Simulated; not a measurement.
# SnH+ (singlet): trial inputs and their diagnosis at distance Sn1–H2 = 2.463 Å

2 inputs are run for SnH+ (singlet) as typed; the log has to tell whether the result can be used and what must change.

The runs use an electronic-structure code, Gaussian basis; the settings change from run to run.

17 further runs of the same task are left out: 15 that didn't finish, 2 set aside as unsound or not needed.

## (1) The system

The geometry derives from a PBE0/def2-TZVP stationary point (not a proven minimum). One bond is set to the value named and the two fragments are kept rigid. No spin-orbit coupling is included. Elements past krypton take def2 core potentials.

2 atoms, charge 1, spin multiplicity 1.

Atoms are counted from 1 here; the program's logs count them from 0.

No contacts short enough for the rule that draws bonds.

## (2) Try 1

Contents of in.yaml:

```yaml
crystal:
  periodic: [false, false, false]
  atoms:
    - {symbol: Sn, position_ang: [0.000000, 0.000000, 0.000000]}
    - {symbol: H, position_ang: [0.000000, 0.000000, 2.463000]}
basis:
  gaussian: {orbitals: def2-TZVP}
total_charge: 1
correlation: {active_space: {window: {electrons: 2, orbitals: 2}, states: [{multiplicity: 1, weights: [1, 1]}], root: 5}}
scf: {lower_state_search: light}
```

Run with:

```sh
$ dft run in.yaml --threads 1 --pin off --events-out ev --progress --plain --max-ram 2393MiB
```

Output:

```text
Error: the active space averages no state 5, counted from zero
```

Wall time 0.03 s (1 thread of Arm Neoverse V1, shared host).

**Diagnosis.** The run was refused. The root asked for lies beyond the states averaged. Cure: average more states or name a lower root.

## (3) Try 2

Contents of in.yaml:

```yaml
crystal:
  periodic: [false, false, false]
  atoms:
    - {symbol: Sn, position_ang: [0.000000, 0.000000, 0.000000]}
    - {symbol: H, position_ang: [0.000000, 0.000000, 2.463000]}
basis:
  gaussian: {orbitals: def2-TZVPP}
total_charge: 1
magnetization: {spin_polarized: true, initial_magnetization: 1}
hamiltonian: {xc: {name: B3LYP}}
correlation: {method: bccd_t, electrons: outside_noble_gas}
```

Launched as before.

Output:

```text
Error: a molecule whose nuclei and cores have a total charge of 23 cannot have a net charge of 1 together with 1 unpaired electrons
```

Wall time 0.03 s (1 thread of Arm Neoverse V1, shared host).

**Diagnosis.** The run was refused. The number of unpaired electrons doesn't fit the electron count. Fix: make charge and initial_magnetization agree.

## (4) Summary

| try | level | ended | cause | time |
| --- | --- | --- | --- | --- |
| 1 | CASSCF(2,2)/def2-TZVP | refused | the root asked for lies beyond the states averaged | 0.03 s |
| 2 | BCCD(T)/def2-TZVPP | refused | the number of unpaired electrons doesn't fit the electron count | 0.03 s |

2 refused.
